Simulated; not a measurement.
# Exchange and kinetic functionals tested on atomic densities: Mg, Tl⁺, I²⁺, Ra⁺, Ca²⁺, K⁴⁺

An exercise on one series of results from a longer session: the logs are not shown, and one member is left open.

Method: non-relativistic Kohn-Sham, PBE, spin-polarised, spherical densities, point nucleus; open shells are filled with parallel spins first. Code: a radial shooting solver on a logarithmic mesh, Libxc functionals.

### The system

| Quantity | Value |
| --- | --- |
| species | Mg ([Ne] 3s2), Tl⁺ ([Hg]), I²⁺ ([Kr] 4d10 5s2 5p3), Ra⁺ ([Rn] 7s1), Ca²⁺ ([Ar]), K⁴⁺ ([Ne] 3s2 3p3) |

Set-up of the first run:

Input:

```text
Z 12
configuration [Ne] 3s2
relativity non-relativistic
functional pbe,pbe
spin polarised
nucleus point
```

The run is started by

```sh
> python run_ks.py task.json out
```

The same process makes all the runs of this session.

Steps of the session up to this table: Mg, [Ne] 3s2.

One of the session's tables, all rows but one given; the rest of the session is left out.

It belongs to the step «Mg, [Ne] 3s2». Sizes of the orbitals, from the radial functions (bohr):

```
level     <r>  outermost maximum (interpolated)  90 % within  nodes
   1s       ?                                 ?            ?      ?
   2s  0.6989                             0.548         1.11      1
   2p  0.6897                             0.479         1.18      0
   3s   3.155                              2.56         4.88      2
```

**Question.** Estimate the row for 1s.

The run gave: <r>: 0.1309; outermost maximum (interpolated): 0.0854; 90 % within: 0.234; nodes: 0. In the column «<r>» it is the lowest.

Timing: 6 timed runs behind this took 0.12 to 0.31 s of wall time each (median 0.17 s), on one thread of Arm Neoverse V2. The hosts were shared with other jobs.
